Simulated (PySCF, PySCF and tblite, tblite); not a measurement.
# C6H9O+: a path driven as pyramidal inversion, and NMR exchange

Aim: the barrier and rate of pyramidal inversion in C6H9O+ (`C#CC1C[O+](C)C1`), and what it does to NMR lines.

Computed with tblite 0.8.0 (tight binding) and PySCF 2.14.0 (DFT, with response routines of our own); each step states its level. Atoms count from 0 throughout.

## 1. The starting structure

16 atoms, charge 1, multiplicity 1; geometry from: force field or distance geometry start.

Bonds of the start (Å): C0–C1 1.21, C0–H7 1.06, C1–C2 1.44, C2–C3 1.55, C2–C6 1.54, C2–H8 1.10, C3–H10 1.09, C3–H9 1.10, C3–O4 1.43, C5–H11 1.09, C5–H12 1.10, C5–H13 1.10, C6–H14 1.09, C6–H15 1.10, O4–C5 1.42, O4–C6 1.43.

## 2. GFN2-xTB relaxation, start minimum

Job settings and geometry (Å):

```
{"job": {"xc": "GFN2-xTB", "basis": "xTB", "kind": "relax"}, "charge": 1, "multiplicity": 1}
C      3.061000    -0.796000    -0.725800
C      2.050600    -0.631200    -0.084500
C      0.869300    -0.452600     0.716200
C      0.169200     0.920600     0.565800
O     -1.073500     0.211700     0.536000
C     -2.032700     0.740400    -0.374900
C     -0.437200    -0.988400     0.099500
H      3.952300    -0.933500    -1.287400
H      0.996900    -0.753600     1.762600
H      0.238600     1.565200     1.452800
H      0.385500     1.479600    -0.339400
H     -2.895100     0.067200    -0.411100
H     -2.371500     1.716500     0.004100
H     -1.614100     0.859100    -1.383500
H     -0.449100    -1.123800    -0.982200
H     -0.857800    -1.872100     0.609900
```

Command:

```console
$ OMP_NUM_THREADS=1 python ens_run.py task.json out
```

One launch serves the whole session.

Standard output:

```text
step      E/eV     max force
  0    -569.83139    1.687
  1    -569.89709    3.159
  2    -569.89971    2.547
  3    -569.95775    0.449
  4    -569.96727    0.224
  5    -569.98086    0.434
  6    -569.98516    0.248
  7    -569.99027    0.195
  8    -569.99438    0.238
  9    -569.99781    0.237
 10    -570.00002    0.150
 11    -570.00171    0.117
 12    -570.00293    0.122
 13    -570.00377    0.080
 14    -570.00446    0.062
 15    -570.00520    0.072
 16    -570.00586    0.096
 17    -570.00627    0.062
 18    -570.00653    0.047
 19    -570.00681    0.055
 20    -570.00717    0.080
 21    -570.00748    0.067
 22    -570.00767    0.034
 23    -570.00778    0.026
 24    -570.00791    0.050
 25    -570.00811    0.068
 26    -570.00837    0.060
 27    -570.00866    0.041
 28    -570.00897    0.061
 29    -570.00935    0.094
 30    -570.00983    0.105
 31    -570.01043    0.082
 32    -570.01118    0.083
 33    -570.01211    0.087
 34    -570.01310    0.119
 35    -570.01393    0.107
 36    -570.01458    0.063
 37    -570.01512    0.070
 38    -570.01579    0.113
 39    -570.01658    0.119
 40    -570.01713    0.070
 41    -570.01738    0.032
 42    -570.01751    0.032
 43    -570.01767    0.050
 44    -570.01792    0.064
 45    -570.01822    0.056
 46    -570.01851    0.044
 47    -570.01877    0.052
 48    -570.01906    0.075
 49    -570.01946    0.104
 50    -570.01986    0.087
 51    -570.02010    0.049
 52    -570.02020    0.026
 53    -570.02025    0.027
 54    -570.02030    0.042
 55    -570.02034    0.024
 56    -570.02036    0.007
 57    -570.02036    0.004
 58    -570.02037    0.005
 59    -570.02037    0.003
```

Gain 0.189 eV; displacement 0.22 Å root mean square.

## 3. Relaxed scan, inversion

Job settings and geometry (Å):

```
{"job": {"xc": "GFN2-xTB", "basis": "xTB", "coordinate": [["t", [6, 3, 5, 4], 0.3333333333333333], ["t", [3, 5, 6, 4], 0.3333333333333333], ["t", [5, 6, 3, 4], 0.3333333333333333]], "kind": "drive"}, "charge": 1, "multiplicity": 1}
C      2.918866    -0.706122    -0.897196
C      2.005191    -0.602602    -0.131744
C      0.878931    -0.464875     0.763209
C      0.162969     0.900162     0.740311
O     -1.122825     0.238615     0.493324
C     -1.959322     0.761536    -0.546458
C     -0.456338    -1.046790     0.258424
H      3.737645    -0.807687    -1.547579
H      1.151826    -0.799425     1.764818
H      0.127353     1.466520     1.671508
H      0.464884     1.541839    -0.089334
H     -2.822731     0.102291    -0.640694
H     -2.294884     1.751513    -0.236242
H     -1.431854     0.826741    -1.500743
H     -0.445256    -1.320529    -0.798074
H     -0.922054    -1.832243     0.854477
```

Standard output:

```text
point  coordinate     E/eV
  0     29.000     -569.95912
  1     20.300     -569.81575
  2     10.600     -569.67041
  3      0.200     -569.59856
  4    -10.100     -569.64560
  5    -19.800     -569.75470
  6    -28.500     -569.86142
  7    -35.600     -569.88717
```

The highest point is number 3, 8.3 kcal/mol above the first.

## 4. Nudged elastic band, leg 1

Changed since step 3:

```diff
@@ -1,2 +1,2 @@
-{"job": {"xc": "GFN2-xTB", "basis": "xTB", "coordinate": [["t", [6, 3, 5, 4], 0.3333333333333333], ["t", [3, 5, 6, 4], 0.3333333333333333], ["t", [5, 6, 3, 4], 0.3333333333333333]], "kind": "drive"}, "charge": 1, "multiplicity": 1}
+{"job": {"xc": "GFN2-xTB", "basis": "xTB", "kind": "neb"}, "charge": 1, "multiplicity": 1}
 C      2.918866    -0.706122    -0.897196
```

Standard output:

```text
image   E - E0 / eV
  0       0.0000
  1       0.1414
  2       0.4195
  3       0.1325
  4       0.1088
  5       0.0533
  6       0.0226
```

The highest point is number 2, 9.7 kcal/mol above the first.

## 5. Saddle search, leg 1

Job settings and geometry (Å):

```
{"job": {"xc": "GFN2-xTB", "basis": "xTB", "kind": "saddle"}, "charge": 1, "multiplicity": 1}
C      2.975386    -0.731371    -0.860694
C      2.056445    -0.629559    -0.101144
C      0.908132    -0.479922     0.766302
C      0.232430     0.909453     0.675465
O     -0.880202     0.279214     0.002423
C     -2.072928     0.804540    -0.585567
C     -0.398547    -1.070979     0.184545
H      3.801491    -0.833661    -1.501941
H      1.144767    -0.806501     1.778367
H     -0.073961     1.352869     1.626590
H      0.745154     1.645589     0.051737
H     -2.870080     0.073112    -0.451884
H     -2.329930     1.727524    -0.065815
H     -1.920026     1.003337    -1.649935
H     -0.294642    -1.616232    -0.756572
H     -1.023488    -1.627415     0.888123
```

Standard output:

```text
step      E/eV     max force
  0    -569.60090   0.0786
  1    -569.60680   0.0545
  2    -569.60977   0.1145
  3    -569.60838   0.0117
  4    -569.60984   0.0340
  5    -569.60895   0.0117
  6    -569.60950   0.0062
  7    -569.61021   0.0109
  8    -569.61063   0.0171
  9    -569.61088   0.0187
 10    -569.61106   0.0128
 11    -569.61115   0.0248
 12    -569.61120   0.0287
 13    -569.61127   0.0140
 14    -569.61118   0.0853
 15    -569.61134   0.0117
 16    -569.61144   0.0148
 17    -569.61151   0.0358
 18    -569.61149   0.0051
 19    -569.61155   0.0103
 20    -569.61161   0.0126
 21    -569.61168   0.0073
 22    -569.61176   0.0197
 23    -569.61185   0.0238
 24    -569.61193   0.0247
 25    -569.61202   0.0244
 26    -569.61211   0.0139
 27    -569.61216   0.0383
 28    -569.61216   0.0054
 29    -569.61221   0.0126
 30    -569.61226   0.0146
 31    -569.61231   0.0082
 32    -569.61234   0.0236
 33    -569.61238   0.0102
 34    -569.61240   0.0145
 35    -569.61242   0.0091
 36    -569.61244   0.0101
 37    -569.61245   0.0032
lowest wavenumbers (cm-1): -382.1 40.3 66.5 160.6 216.9 271.8
```

Point group C1; 1 imaginary mode, 382i cm⁻¹, carried by O4, C5. Steps downhill from it reached both ends.

## 6. Shieldings, start: B3LYP/pcSseg-1

Job settings and geometry (Å):

```
{"job": {"kind": "nmr", "xc": "B3LYP", "basis": "pcSseg-1", "pop": false}, "charge": 1, "multiplicity": 1}
C      2.918866    -0.706122    -0.897196
C      2.005191    -0.602602    -0.131744
C      0.878931    -0.464875     0.763209
C      0.162969     0.900162     0.740311
O     -1.122825     0.238615     0.493324
C     -1.959322     0.761536    -0.546458
C     -0.456338    -1.046790     0.258424
H      3.737645    -0.807687    -1.547579
H      1.151826    -0.799425     1.764818
H      0.127353     1.466520     1.671508
H      0.464884     1.541839    -0.089334
H     -2.822731     0.102291    -0.640694
H     -2.294884     1.751513    -0.236242
H     -1.431854     0.826741    -1.500743
H     -0.445256    -1.320529    -0.798074
H     -0.922054    -1.832243     0.854477
```

Standard output:

```text
coarse grid: 13184 points
cycle   1  E = -308.7273249600  dE =  1.261e+00  |g| = 4.489e-01  |ddm| = 3.598e+00
cycle   2  E = -308.7029727837  dE =  2.435e-02  |g| = 5.290e-01  |ddm| = 1.088e+00
cycle   3  E = -308.7676653342  dE = -6.469e-02  |g| = 1.900e-01  |ddm| = 5.927e-01
cycle   4  E = -308.7757278757  dE = -8.063e-03  |g| = 6.451e-02  |ddm| = 1.617e-01
cycle   5  E = -308.7767070428  dE = -9.792e-04  |g| = 1.148e-02  |ddm| = 4.893e-02
cycle   6  E = -308.7767342291  dE = -2.719e-05  |g| = 3.985e-03  |ddm| = 1.263e-02
cycle   7  E = -308.7767372596  dE = -3.031e-06  |g| = 1.207e-03  |ddm| = 3.516e-03
final grid: 126808 points
cycle   8  E = -308.8472980094  dE = -3.576e-05  |g| = 9.500e-03  |ddm| = 3.575e-02
cycle   9  E = -308.8472788890  dE =  1.912e-05  |g| = 1.440e-02  |ddm| = 1.346e-02
cycle  10  E = -308.8473148917  dE = -3.600e-05  |g| = 1.681e-03  |ddm| = 7.968e-03
cycle  11  E = -308.8473154765  dE = -5.848e-07  |g| = 3.637e-04  |ddm| = 1.366e-03
cycle  12  E = -308.8473154952  dE = -1.867e-08  |g| = 2.342e-04  |ddm| = 3.773e-04
cycle  13  E = -308.8473155084  dE = -1.327e-08  |g| = 3.953e-05  |ddm| = 1.748e-04
cycle  14  E = -308.8473155088  dE = -3.571e-10  |g| = 9.639e-06  |ddm| = 4.476e-05
converged SCF energy = -308.8473155088

GIAO shielding tensors (ppm)
atom      isotropic    diamagn.    paramagn.     s11        s22        s33       span
  0 C       91.654     256.468    -164.814     15.967     23.374    235.621    219.654
  1 C      105.452     258.361    -152.908      6.291     14.534    295.533    289.242
  2 C      157.238     254.599     -97.360    141.043    162.197    168.475     27.433
  3 C       77.058     251.450    -174.392     28.180     50.322    152.673    124.492
  4 O      310.061     401.255     -91.194    244.175    327.772    358.237    114.061
  5 C      105.737     245.818    -140.081     64.522     72.565    180.123    115.601
  6 C       77.032     251.455    -174.424     28.216     50.260    152.620    124.405
  7 H       29.138      33.106      -3.968     24.370     24.576     38.467     14.097
  8 H       27.525      27.640      -0.115     22.210     27.534     32.832     10.622
  9 H       25.617      29.168      -3.551     22.677     24.799     29.374      6.697
 10 H       26.275      31.090      -4.814     21.974     27.282     29.570      7.596
 11 H       27.320      27.089       0.231     23.652     24.565     33.744     10.091
 12 H       27.323      27.089       0.234     23.658     24.568     33.745     10.087
 13 H       27.527      29.652      -2.124     24.547     25.670     32.366      7.819
 14 H       26.277      31.105      -4.828     21.977     27.287     29.568      7.591
 15 H       25.616      29.179      -3.563     22.682     24.798     29.368      6.686
```

Wall time 16 s (1 thread of AMD EPYC 7R13, shared host); peak memory 0.75 GiB.

This run: HOMO -11.89 eV, LUMO -4.98 eV.

(Part 1 of 2 ends here.)
